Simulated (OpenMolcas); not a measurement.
# A workflow on GaGeH5 (SMILES [GaH2][GeH3])

Wanted: the energy (HF/ANO-R0), then a single-point energy (CASSCF(2,2)/ANO-R1), then the energy along one coordinate (CASPT2(2,2)/ANO-R1), then an energy scan (SC-NEVPT2(2,2)/ANO-R1), then an energy scan (MC-PDFT[tPBE](2,2)/ANO-R1) of GaGeH5. 

The calculation is run with OpenMolcas 26.06.

**1. The system as given**

The species is GaGeH5 (7 atoms), meant as a singlet with charge 0. As SMILES, `[GaH2][GeH3]`. Geometry: relaxed at PBE0-D4/def2-TZVP.

Bond lengths: Ga1–Ge2 2.444 Å, Ga1–H3 1.572 Å, Ga1–H4 1.572 Å, Ge2–H5 1.540 Å, Ge2–H6 1.543 Å, Ge2–H7 1.540 Å. Angles: Ga1–Ge2–H5 113.0°, Ga1–Ge2–H6 109.4°, Ga1–Ge2–H7 112.6°, Ge2–Ga1–H3 120.3°, Ge2–Ga1–H4 120.7°, H5–Ge2–H6 106.9°, H5–Ge2–H7 107.8°, H6–Ge2–H7 106.8°, H3–Ga1–H4 119.0°.

**2. The energy at HF/ANO-R0 (sfX2C) (run 1)**

geom.xyz reads:

```xyz
7

Ga    -0.366500    -1.359600     0.111400
Ge     0.277800     0.987900    -0.107400
H      0.529900    -2.354300     0.935000
H     -1.693000    -1.891700    -0.542800
H     -0.307500     1.657300    -1.364600
H     -0.246100     1.779800     1.109100
H      1.805500     1.180600    -0.140600
```

step1.inp reads:

```
&GATEWAY
Coord = geom.xyz
Basis = ANO-R0
Group = NoSym
&SEWARD
&SCF
PrOrbitals = 0
&LOCALISATION
Occupied
Freeze
Pipek-Mezey
&LOCALISATION
FileOrb = $Project.LocOrb
Virtual
Pipek-Mezey
```

Command:

```sh
$ export MOLCAS_MEM=1860
$ pymolcas step1.inp > step1.log
```

Log:

```text
--- Start Module: gateway ---
[...]
--- Stop Module: gateway /rc=_RC_ALL_IS_WELL_ ---
[...]
      Basis functions           41
[...]
       Convergence after   8 Iterations
[...]
::    Total SCF energy                              -4041.8214888759
[...]
      Total spin, S                                     0.0000000000
[...]
      Total electronic charge=   68.000000
      Total            charge=   -0.000000
[...]
      Dipole Moment (debye):
      Origin of the operator (angstrom)=   -0.0314   -0.1373   -0.0018
                   X=  2.1619E-02               Y= -1.5229E-01               Z= -1.2868E-01           Total=  2.0055E-01
      Quadrupole Moment (debye*angstrom):
[...]
--- Start Module: localisation ---
[...]
--- Stop Module: localisation /rc=_RC_ALL_IS_WELL_ ---
--- Start Module: localisation ---
[...]
--- Stop Module: localisation /rc=_RC_ALL_IS_WELL_ ---
[...]
```

Wall time 10 s (1 thread of AMD EPYC 7R43 (Zen 3), shared host); peak memory 0.41 GiB.

**3. A single-point energy at CASSCF(2,2)/ANO-R1 (sfX2C, RICD fitting) (run 2)**

geom.xyz is that of step 2.

step2.input reads:

```
* GaGeH5 CASSCF
>>> EXPORT MOLCAS_PRINT=2

&GATEWAY
  Coord
  geom.xyz
  Basis
  ANO-R0
  Group
  NoSym

&SEWARD

&RASSCF
  FileOrb
  $CurrDir/step1.LocOrb
  Alter
  2
  1 31 34
  1 35 38
  Spin
  1
  Nactel
  2 0 0
  Inactive
  33
  Ras2
  2
  OrbListing
  Nothing
>>> COPY $Project.RunFile RUNFIL1
>>> COPY $Project.RasOrb INPORB

&GATEWAY
  Coord
  geom.xyz
  Basis
  ANO-R1
  Group
  NoSym
  RICD

&SEWARD
>>> COPY $Project.RunFile RUNFIL2

&EXPBAS

&RASSCF
  FileOrb
  $Project.ExpOrb
  Spin
  1
  Nactel
  2 0 0
  Inactive
  33
  Ras2
  2
  OrbListing
  Nothing
```

Command:

```sh
$ export MOLCAS_MEM=1860
$ pymolcas step2.input > step2.log
```

Log:

```text
--- Start Module: gateway ---
[...]
--- Stop Module: gateway /rc=_RC_ALL_IS_WELL_ ---
[...]
      Basis functions           41
[...]
      Number of active orbitals                  2
[...]
      Spin quantum number                      0.0
[...]
      Active orbitals                            2
[...]
      Number of CSFs                             3
[...]
      Number of root(s) required                 1
[...]
      Convergence after 11 iterations
[...]
      printout of CI-coefficients larger than  0.05 for root  1
      energy=   -4041.829284
      conf/sym  11     Coeff  Weight
             1  20   0.99515 0.99033
             3  02  -0.09836 0.00967
      Natural orbitals and occupation numbers for root  1
      sym 1:   1.980650   0.019350
      ************************************************************************************************************************
      *                                                    Final results                                                     *
[...]
::    RASSCF root number  1 Total energy:  -4041.82928448
[...]
      Basis functions          103
[...]
--- Start Module: expbas ---
[...]
--- Stop Module: expbas /rc=_RC_ALL_IS_WELL_ ---
--- Start Module: rasscf ---
[...]
      Convergence after 14 iterations
[...]
      Natural orbitals and occupation numbers for root  1
      sym 1:   1.977675   0.022325
      ************************************************************************************************************************
      *                                                    Final results                                                     *
[...]
::    RASSCF root number  1 Total energy:  -4042.29130338
[...]
      Total electronic charge=   68.000000
      Total            charge=   -0.000000
[...]
      Dipole Moment (debye):
      Origin of the operator (angstrom)=   -0.0314   -0.1373   -0.0018
                   X= -1.0339E-01               Y= -3.2217E-01               Z= -1.1926E-01           Total=  3.5876E-01
      Quadrupole Moment (debye*angstrom):
[...]
--- Stop Module: rasscf /rc=_RC_ALL_IS_WELL_ ---
[...]
```

It took 45 s on 1 thread of AMD EPYC 7R43 (Zen 3), shared host; peak memory 0.41 GiB.

**4. An energy scan at CASPT2(2,2)/ANO-R1 (sfX2C, RICD fitting, ipea shift 0.25 Eh, pt2 variant SS) (run 3)**

step3.input reads:

```
>>> COPY $CurrDir/step2.RasOrb $Project.RasOrb
>>> ForEach K in (1, 2, 3, 4, 5, 6, 7, 8, 9)

&GATEWAY
  Coord=$CurrDir/point$K.xyz
  Basis=ANO-R1
  Group=NoSym
  RICD

&SEWARD

&RASSCF
  FileOrb=$Project.RasOrb
  Spin=1
  Nactel=2 0 0
  Inactive=33
  Ras2=2
  OrbListing=Nothing

&CASPT2
  Imaginary=0.2
  Frozen=18
>>> EndDo
```

Command:

```sh
$ export MOLCAS_MEM=1860
$ pymolcas step3.input > step3.log
```

Log, cut to the lines that bear on the results:

```text
[...]
      Basis functions          103
[...]
      Number of active orbitals                  2
[...]
      Spin quantum number                      0.0
[...]
      Active orbitals                            2
[...]
      Number of CSFs                             3
[...]
      Number of root(s) required                 1
[...]
      Convergence after 11 iterations
[...]
      Natural orbitals and occupation numbers for root  1
      sym 1:   1.984160   0.015840
      ************************************************************************************************************************
      *                                                    Final results                                                     *
[...]
::    RASSCF root number  1 Total energy:  -4042.28114414
[...]
      E2 (Variational):          -0.9554558764
[...]
::    CASPT2 Root  1     Total energy:  -4043.23660002
[...]
      Convergence after 11 iterations
[...]
      Natural orbitals and occupation numbers for root  1
      sym 1:   1.977668   0.022332
      ************************************************************************************************************************
      *                                                    Final results                                                     *
[...]
      Convergence after 14 iterations
[...]
      Natural orbitals and occupation numbers for root  1
      sym 1:   1.781969   0.218031
      ************************************************************************************************************************
      *                                                    Final results                                                     *
[...]
      Convergence after 13 iterations
[...]
      Natural orbitals and occupation numbers for root  1
      sym 1:   1.577912   0.422088
      ************************************************************************************************************************
      *                                                    Final results                                                     *
[...]
      Convergence after 11 iterations
[...]
::    RASSCF root number  1 Total energy:  -4042.17135750
[...]
::    CASPT2 Root  1     Total energy:  -4043.11330548
[...]
      Convergence after 10 iterations
[...]
::    RASSCF root number  1 Total energy:  -4042.16785910
[...]
      E2 (Variational):          -0.9416795578
[...]
::    CASPT2 Root  1     Total energy:  -4043.10953866
[...]
```

Wall time 5.4 min (1 thread of AMD EPYC 7R43 (Zen 3), shared host); peak memory 0.15 GiB.

The scan, from its lowest point:

```
H5–Ge2 (Å)  energy (kJ/mol)
     1.386             19.2
     1.540              0.0
     1.694             18.5
     1.925             75.8
     2.233            162.0
     2.618            249.1
     3.080            311.1
     3.696            342.9
     4.620            352.8
```

**5. An energy scan at SC-NEVPT2(2,2)/ANO-R1 (sfX2C, RICD fitting, pt2 variant SC-NEVPT2) (run 4)**

step4.inp reads:

```
* GaGeH5 NEVPT2
>>> COPY $CurrDir/step2.RasOrb $Project.RasOrb
>>> ForEach K in (1, 2, 3, 4, 5, 6, 7, 8, 9)
&gateway
coord = $CurrDir/point$K.xyz
basis = ANO-R1
group = NoSym
ricd
&seward
&rasscf
fileorb = $Project.RasOrb
spin = 1
nactel = 2 0 0
inactive = 33
ras2 = 2
orblisting = Nothing
&caspt2
sc-nevpt2
frozen = 18
>>> EndDo
```

Command:

```sh
$ export MOLCAS_MEM=1860
$ pymolcas step4.inp > step4.log
```

Log, cut to the lines that bear on the results:

```text
[...]
      Basis functions          103
[...]
      Number of active orbitals                  2
[...]
      Spin quantum number                      0.0
[...]
      Active orbitals                            2
[...]
      Number of CSFs                             3
[...]
      Number of root(s) required                 1
[...]
      Convergence after 11 iterations
[...]
      Natural orbitals and occupation numbers for root  1
      sym 1:   1.984160   0.015840
      ************************************************************************************************************************
      *                                                    Final results                                                     *
[...]
::    RASSCF root number  1 Total energy:  -4042.28114414
[...]
      E2 (Variational):          -0.9506191081
[...]
::    SC-NEVPT2 Root  1     Total energy:  -4043.23172303
[...]
      Convergence after 11 iterations
[...]
      Natural orbitals and occupation numbers for root  1
      sym 1:   1.977668   0.022332
      ************************************************************************************************************************
      *                                                    Final results                                                     *
[...]
      Convergence after 14 iterations
[...]
      Natural orbitals and occupation numbers for root  1
      sym 1:   1.781969   0.218031
      ************************************************************************************************************************
      *                                                    Final results                                                     *
[...]
      Convergence after 13 iterations
[...]
      Natural orbitals and occupation numbers for root  1
      sym 1:   1.577912   0.422088
      ************************************************************************************************************************
      *                                                    Final results                                                     *
[...]
      Convergence after 11 iterations
[...]
::    RASSCF root number  1 Total energy:  -4042.17135750
[...]
::    SC-NEVPT2 Root  1     Total energy:  -4043.11249777
[...]
      Convergence after 10 iterations
[...]
::    RASSCF root number  1 Total energy:  -4042.16785910
[...]
      E2 (Variational):          -0.9411011995
[...]
::    SC-NEVPT2 Root  1     Total energy:  -4043.10896030
[...]
```

Run time: 5.3 min. Hardware: 1 thread of AMD EPYC 7R43 (Zen 3), shared host; peak memory 0.15 GiB.

The scan, from its lowest point:

```
H5–Ge2 (Å)  energy (kJ/mol)
     1.386             21.2
     1.540              0.0
     1.694             17.0
     1.925             72.6
     2.233            157.2
     2.618            243.1
     3.080            303.7
     3.696            334.2
     4.620            343.5
```

**6. An energy scan at MC-PDFT[tPBE](2,2)/ANO-R1 (sfX2C, RICD fitting) (run 5)**

step5.input reads:

```
* GaGeH5 MC-PDFT
>>> EXPORT MOLCAS_PRINT=2
>>> COPY $CurrDir/step2.RasOrb $Project.RasOrb
>>> ForEach K in (1, 2, 3, 4, 5, 6, 7, 8, 9)
&GATEWAY
Coord=$CurrDir/point$K.xyz
Basis=ANO-R1
Group=NoSym
RICD
&SEWARD
&RASSCF
FileOrb=$Project.RasOrb
Spin=1
Nactel=2 0 0
Inactive=33
Ras2=2
OrbListing=Nothing
&MCPDFT
KSDFT=T:PBE
>>> EndDo
```

Command:

```sh
$ export MOLCAS_MEM=1860
$ pymolcas step5.input > step5.log
```

Log, cut to the lines that bear on the results:

```text
--- Start Module: gateway ---
[...]
      Basis functions          103
[...]
      Number of active orbitals                  2
[...]
      Spin quantum number                      0.0
[...]
      Active orbitals                            2
[...]
      Number of CSFs                             3
[...]
      Number of root(s) required                 1
[...]
      Convergence after 11 iterations
[...]
      Natural orbitals and occupation numbers for root  1
      sym 1:   1.984160   0.015840
      ************************************************************************************************************************
      *                                                    Final results                                                     *
[...]
::    RASSCF root number  1 Total energy:  -4042.28114414
[...]
::    MCPDFT root number  1 Total energy:  -4045.12378217
[...]
      Convergence after 11 iterations
[...]
      Natural orbitals and occupation numbers for root  1
      sym 1:   1.977668   0.022332
      ************************************************************************************************************************
      *                                                    Final results                                                     *
[...]
      Convergence after 14 iterations
[...]
      Natural orbitals and occupation numbers for root  1
      sym 1:   1.781969   0.218031
      ************************************************************************************************************************
      *                                                    Final results                                                     *
[...]
      Convergence after 13 iterations
[...]
      Natural orbitals and occupation numbers for root  1
      sym 1:   1.577912   0.422088
      ************************************************************************************************************************
      *                                                    Final results                                                     *
[...]
      Convergence after 11 iterations
[...]
::    RASSCF root number  1 Total energy:  -4042.17135750
[...]
::    MCPDFT root number  1 Total energy:  -4045.00024994
[...]
      Convergence after 10 iterations
[...]
::    RASSCF root number  1 Total energy:  -4042.16785910
[...]
      Total electronic charge=   68.000000
      Total            charge=   -0.000000
[...]
::    MCPDFT root number  1 Total energy:  -4044.99719204
[...]
```

It took 5.3 min on 1 thread of AMD EPYC 7R43 (Zen 3), shared host; peak memory 0.16 GiB.

The scan, from its lowest point:

| H5–Ge2 (Å) | energy (kJ/mol) |
| --- | --- |
| 1.386 | 22.7 |
| 1.540 | 0.0 |
| 1.694 | 15.2 |
| 1.925 | 68.9 |
| 2.233 | 153.5 |
| 2.618 | 243.4 |
| 3.080 | 311.7 |
| 3.696 | 347.1 |
| 4.620 | 355.1 |

**7. What came out**

| quantity | value |
| --- | --- |
| run 1, HF/ANO-R0: total energy | -4041.82149 Eh |
| run 1, HF/ANO-R0: dipole moment | 0.20 D |
| run 1, HF/ANO-R0: HOMO energy | -11.95 eV |
| run 1, HF/ANO-R0: LUMO energy | -1.57 eV |
| run 1, HF/ANO-R0: HOMO–LUMO gap | 10.38 eV |
| run 2, CASSCF(2,2)/ANO-R1: total energy | -4042.29130 Eh |
| run 2, CASSCF(2,2)/ANO-R1: dipole moment (CASSCF density) | 0.36 D |
| run 3, CASPT2(2,2)/ANO-R1: lowest energy of the scan | -4043.24390 Eh |
| run 4, SC-NEVPT2(2,2)/ANO-R1: lowest energy of the scan | -4043.23981 Eh |
| run 5, MC-PDFT[tPBE](2,2)/ANO-R1: lowest energy of the scan | -4045.13245 Eh |
